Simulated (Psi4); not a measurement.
# GeH3O (SMILES [O][GeH3]) at 3 levels

We compute a comparison of 3 runs (UHF/STO-3G, UHF/pcseg-2, U-wB97X/aug-cc-pVDZ) of GeH3O. 

The results are computed with Psi4 1.11.

## Step 1: The molecule

GeH3O has 5 atoms, charge 0, and is taken as a doublet. As SMILES, `[O][GeH3]`. Geometry: relaxed at PBE0-D4/def2-TZVP.

Bond lengths: O1–Ge2 1.795 Å, Ge2–H3 1.536 Å, Ge2–H4 1.536 Å, Ge2–H5 1.537 Å. Angles: O1–Ge2–H3 109.7°, O1–Ge2–H4 109.7°, O1–Ge2–H5 102.4°, H3–Ge2–H4 111.5°, H3–Ge2–H5 111.6°, H4–Ge2–H5 111.6°.

## Step 2: Energy and gradient at UHF/STO-3G (run 1)

Contents of input.inp:

```
memory 1600 mb

molecule m {
  0 2
  O     -2.72857555     0.79103936     1.46888412
  Ge     0.13662720    -0.10639158    -0.10752542
  H     -0.30651358    -0.17234302    -2.97575173
  H      1.03556992    -2.67982062     0.89100587
  H      1.95718935     2.02843202     0.64515250
  units bohr
  symmetry c1
  no_reorient
  no_com
}

set basis STO-3G
set reference uhf
set puream true
set e_convergence 1e-09
set d_convergence 1e-08
set scf_type pk
set maxiter 200

e_tot, wfn = gradient("scf", return_wfn=True)
print_variables()
```

The run is started by

```bash
$ psi4 -n 1 input.inp input.out
```

input.out:

```text
[...]
  Running in c1 symmetry.
[...]
  Nuclear repulsion =  113.909881341768397
[...]
  Multiplicity = 2
[...]
  Nalpha       = 22
  Nbeta        = 21
[...]
    Number of basis functions: 26
[...]
   @UHF iter   1: -2127.03809954443841   -3.59400e+00   2.29794e-02 DIIS/ADIIS
[...]
   @UHF iter  19: -2127.32178975542274   -6.68479e-11   9.82528e-09 DIIS
[...]
   @S^2 Observed:                7.581548949E-01
[...]
    Orbital Energies [Eh]
    ---------------------
    Alpha Occupied:
       1A   -400.576985     2A    -50.420373     3A    -45.484443
       4A    -45.484041     5A    -45.483992     6A    -20.207934
       7A     -6.503302     8A     -4.545070     9A     -4.544279
      10A     -4.543906    11A     -1.235770    12A     -0.686913
      13A     -0.686242    14A     -0.685652    15A     -0.682655
      16A     -0.682561    17A     -0.650263    18A     -0.513583
      19A     -0.461692    20A     -0.410336    21A     -0.404335
      22A     -0.362595
    Alpha Virtual:
      23A      0.431641    24A      0.471451    25A      0.528616
[...]
  @UHF Final Energy: -2127.32178975542274
   => Energetics <=
    Nuclear Repulsion Energy =            113.9098813417683971
    One-Electron Energy =               -3212.7561993068547963
    Two-Electron Energy =                 971.5245282096634583
    Total Energy =                      -2127.3217897554227420
  UHF NO Occupations:
  HONO-2 :   20  A 1.9996473
  HONO-1 :   21  A 1.9964059
[...]
 Multipole Moments:
 ------------------------------------------------------------------------------------
     Multipole            Electronic (a.u.)      Nuclear  (a.u.)        Total (a.u.)
 ------------------------------------------------------------------------------------
 L = 1.  Multiply by 2.5417464519 to convert [e a0] to [Debye]
 Dipole X            :         15.2198225          -14.7702883            0.4495342
 Dipole Y            :         -2.2664728            2.1000527           -0.1664201
 Dipole Z            :         -7.1346691            6.8706662           -0.2640030
 Magnitude           :                                                    0.5472424
[...]
  -Total Gradient:
     Atom            X                  Y                   Z
    ------   -----------------  -----------------  -----------------
       1        0.002433985162     0.002086944882     0.000509239718
       2       -0.026613217206     0.001158183831     0.009971811016
       3       -0.007498346336     0.000157011147    -0.038023056758
       4        0.010852964610    -0.034123928410     0.014840459974
       5        0.020824613787     0.030721788551     0.012701546046
[...]
```

Wall time 1.7 s (1 thread of Intel Xeon 6975P-C (Granite Rapids), shared host); peak memory 0.2 GiB.

## Step 3: The polarisability at UHF/pcseg-2 (density fitting) (run 2)

Contents of job.py:

```python
import psi4

psi4.set_memory(1600000000)
psi4.set_num_threads(1)
psi4.set_output_file('run.log', False)

geom = psi4.geometry("""
0 2
O
Ge 1 1.794514
H 2 1.536205 1 109.65341
H 2 1.536228 3 111.52875 1 121.65505
H 2 1.537207 3 111.61489 4 125.60154
symmetry c1
""")

options = {'reference': 'uhf', 'scf_type': 'disk_df', 'print': 2}
psi4.set_options(options)

result, w = psi4.properties("scf/pcseg-2", properties=['dipole_polarizabilities'], return_wfn=True)
print(f'total energy {result:.8f} hartree = {result * 27.211386:.5f} eV')
```

The run is started by

```bash
$ python job.py
```

run.log:

```text
[...]
  Running in c1 symmetry.
[...]
  Nuclear repulsion =  113.909896385296889
[...]
  Multiplicity = 2
[...]
  Nalpha       = 22
  Nbeta        = 21
[...]
   @DF-UHF iter   1: -2150.96559772283172   -3.52502e+00   1.67087e-02 ADIIS/DIIS
[...]
   @DF-UHF iter  11: -2151.97418069007836   -9.06389e-08   9.32409e-07 DIIS
[...]
   @S^2 Observed:                7.585714364E-01
[...]
    Orbital Energies [Eh]
    ---------------------
    Alpha Occupied:
       1A   -405.125298     2A    -52.067946     3A    -46.156236
       4A    -46.155798     5A    -46.155733     6A    -20.601760
       7A     -7.188933     8A     -5.167496     9A     -5.166497
      10A     -5.166162    11A     -1.652573    12A     -1.646366
      13A     -1.645524    14A     -1.641786    15A     -1.641370
      16A     -1.331762    17A     -0.741580    18A     -0.646351
      19A     -0.563234    20A     -0.554481    21A     -0.487514
      22A     -0.472701
    Alpha Virtual:
      23A      0.090571    24A      0.114146    25A      0.131438
[...]
  @DF-UHF Final Energy: -2151.97418069007836
   => Energetics <=
    Nuclear Repulsion Energy =            113.9098963852968893
    One-Electron Energy =               -3228.7551763080341516
    Two-Electron Energy =                 962.8710992326587075
    Total Energy =                      -2151.9741806900783558
  UHF NO Occupations:
  HONO-2 :   20  A 1.9989908
  HONO-1 :   21  A 1.9979293
[...]
 Multipole Moments:
 ------------------------------------------------------------------------------------
     Multipole            Electronic (a.u.)      Nuclear  (a.u.)        Total (a.u.)
 ------------------------------------------------------------------------------------
 L = 1.  Multiply by 2.5417464519 to convert [e a0] to [Debye]
 Dipole X            :         -0.1387059            0.1024213           -0.0362846
 Dipole Y            :         -0.0758085            0.0559965           -0.0198120
 Dipole Z            :          1.5018914           -0.6587424            0.8431491
 Magnitude           :                                                    0.8441620
[...]
```

Standard output:

```text
total energy -2151.97418069 hartree = -58558.20009 eV
```

It took 6.9 s on 1 thread of Intel Xeon 6975P-C (Granite Rapids), shared host; peak memory 0.27 GiB.

## Step 4: A single-point energy at U-wB97X/aug-cc-pVDZ (run 3)

Contents of job.json:

```json
{
 "schema_name": "qcschema_input",
 "schema_version": 1,
 "molecule": {
  "schema_name": "qcschema_molecule",
  "schema_version": 2,
  "symbols": ["O", "Ge", "H", "H", "H"],
  "geometry": [-2.72857555, 0.79103936, 1.46888412, 0.1366272, -0.10639158, -0.10752542, -0.30651358, -0.17234302, -2.97575173, 1.03556992, -2.67982062, 0.89100587, 1.95718935, 2.02843202, 0.6451525],
  "molecular_charge": 0,
  "molecular_multiplicity": 2,
  "fix_symmetry": "c1",
  "fix_com": true,
  "fix_orientation": true
 },
 "driver": "energy",
 "model": {
  "method": "wb97x",
  "basis": "aug-cc-pVDZ"
 },
 "keywords": {
  "reference": "uks",
  "puream": true,
  "e_convergence": 1e-09,
  "d_convergence": 1e-08,
  "scf_type": "pk",
  "dft_radial_points": 99,
  "dft_spherical_points": 590,
  "maxiter": 200,
  "scf_properties": ["DIPOLE", "MULLIKEN_CHARGES", "LOWDIN_CHARGES"]
 }
}
```

The run is started by

```bash
$ psi4 --qcschema job.json -n 1 --memory 1600MB
```

stdout:

```text
[...]
  Running in c1 symmetry.
[...]
  Nuclear repulsion =  113.909881341768397
[...]
  Multiplicity = 2
[...]
  Nalpha       = 22
  Nbeta        = 21
[...]
    Number of basis functions: 86
[...]
   @UKS iter   1: -2153.25810533484764   -3.28166e+00   1.42596e-02 ADIIS/DIIS
[...]
   @UKS iter  19: -2153.95189433658970   -8.77662e-11   9.45538e-09 DIIS
[...]
   @S^2 Observed:                7.546025100E-01
[...]
    Orbital Energies [Eh]
    ---------------------
    Alpha Occupied:
       1A   -398.625310     2A    -49.877049     3A    -44.400371
       4A    -44.399714     5A    -44.399497     6A    -19.267159
       7A     -6.369800     8A     -4.545510     9A     -4.542658
      10A     -4.541877    11A     -1.375793    12A     -1.370123
      13A     -1.368771    14A     -1.366593    15A     -1.366332
      16A     -1.098164    17A     -0.687518    18A     -0.534592
      19A     -0.493343    20A     -0.489391    21A     -0.448761
      22A     -0.419644
    Alpha Virtual:
      23A      0.041673    24A      0.045412    25A      0.063381
[...]
  @UKS Final Energy: -2153.95189433658970
   => Energetics <=
    Nuclear Repulsion Energy =            113.9098813417683971
    One-Electron Energy =               -3225.3823804443959489
    Two-Electron Energy =                1026.6557317420115396
    DFT Exchange-Correlation Energy =     -69.1351269759737050
    Empirical Dispersion Energy =           0.0000000000000000
    VV10 Nonlocal Energy =                  0.0000000000000000
    Total Energy =                      -2153.9518943365897030
[...]
 Multipole Moments:
 ------------------------------------------------------------------------------------
     Multipole            Electronic (a.u.)      Nuclear  (a.u.)        Total (a.u.)
 ------------------------------------------------------------------------------------
 L = 1.  Multiply by 2.5417464519 to convert [e a0] to [Debye]
 Dipole X            :         15.4744911          -14.7702883            0.7042027
 Dipole Y            :         -2.3263786            2.1000527           -0.2263259
 Dipole Z            :         -7.2618749            6.8706662           -0.3912088
 Magnitude           :                                                    0.8367612
[...]
  Mulliken Charges: (a.u.)
   Center  Symbol    Alpha    Beta     Spin     Total
       1     O     4.79080  3.79572  0.99508 -0.58652
       2    GE    15.89618 15.96641 -0.07023  0.13741
       3     H     0.42842  0.42092  0.00750  0.15067
       4     H     0.42843  0.42091  0.00752  0.15065
       5     H     0.45617  0.39604  0.06013  0.14779
   Total alpha = 22.00000, Total beta = 21.00000, Total charge =  0.00000
  Lowdin Charges: (a.u.)
   Center  Symbol    Alpha    Beta     Spin     Total
       1     O     4.63409  3.68718  0.94691 -0.32127
[...]
```

The result, in JSON:

```text
{
 "driver": "energy",
 "model": {
  "method": "wb97x",
  "basis": "aug-cc-pVDZ"
 },
 "success": true,
 "return_result": -2153.9518943365897,
 "properties": {
  "calcinfo_nbasis": 86,
  "calcinfo_nmo": 86,
  "calcinfo_nalpha": 22,
  "calcinfo_nbeta": 21,
  "calcinfo_natom": 5,
  "nuclear_repulsion_energy": 113.9098813417684,
  "return_energy": -2153.9518943365897,
  "scf_one_electron_energy": -3225.382380444396,
  "scf_two_electron_energy": 1026.6557317420115,
  "scf_xc_energy": -69.1351269759737,
  "scf_dipole_moment": [0.7042027403502882, -0.22632593320546723, -0.39120877710151625],
  "scf_total_energy": -2153.9518943365897,
  "scf_iterations": 19
 }
}
```

It took 34 s on 1 thread of Intel Xeon 6975P-C (Granite Rapids), shared host; peak memory 1.3 GiB.

## Step 5: Overview of the runs

```csv
run,level,task,integrals,integral approximation,energy (Eh),dipole moment (D),HOMO energy (eV),LUMO energy (eV),wall time
1,UHF/STO-3G,gradient,pk,none,-2127.321790,1.39,-8.72,9.45,1.7 s
2,UHF/pcseg-2 (density fitting),polarizability,disk_df,program's default,-2151.974181,2.15,-12.35,1.82,6.9 s
3,U-wB97X/aug-cc-pVDZ,energy,pk,none,-2153.951894,2.13,-10.85,-1.88,34 s
```

## Step 6: What came out

| quantity | value |
| --- | --- |
| run 3: total energy | -2153.95189 Eh |
| run 3: dipole moment | 2.13 D |
| run 3: HOMO energy (highest over α and β) | -10.85 eV |
| run 3: LUMO energy (lowest over α and β) | -1.88 eV |
| run 3: ⟨S²⟩ | 0.755 |

In words: The dipole moment runs from 1.39 D (UHF/STO-3G) to 2.15 D (UHF/pcseg-2). In run 1 the basis is minimal, so dipoles, gaps and forces are rough. All runs together took 43 s, the longest 34 s.
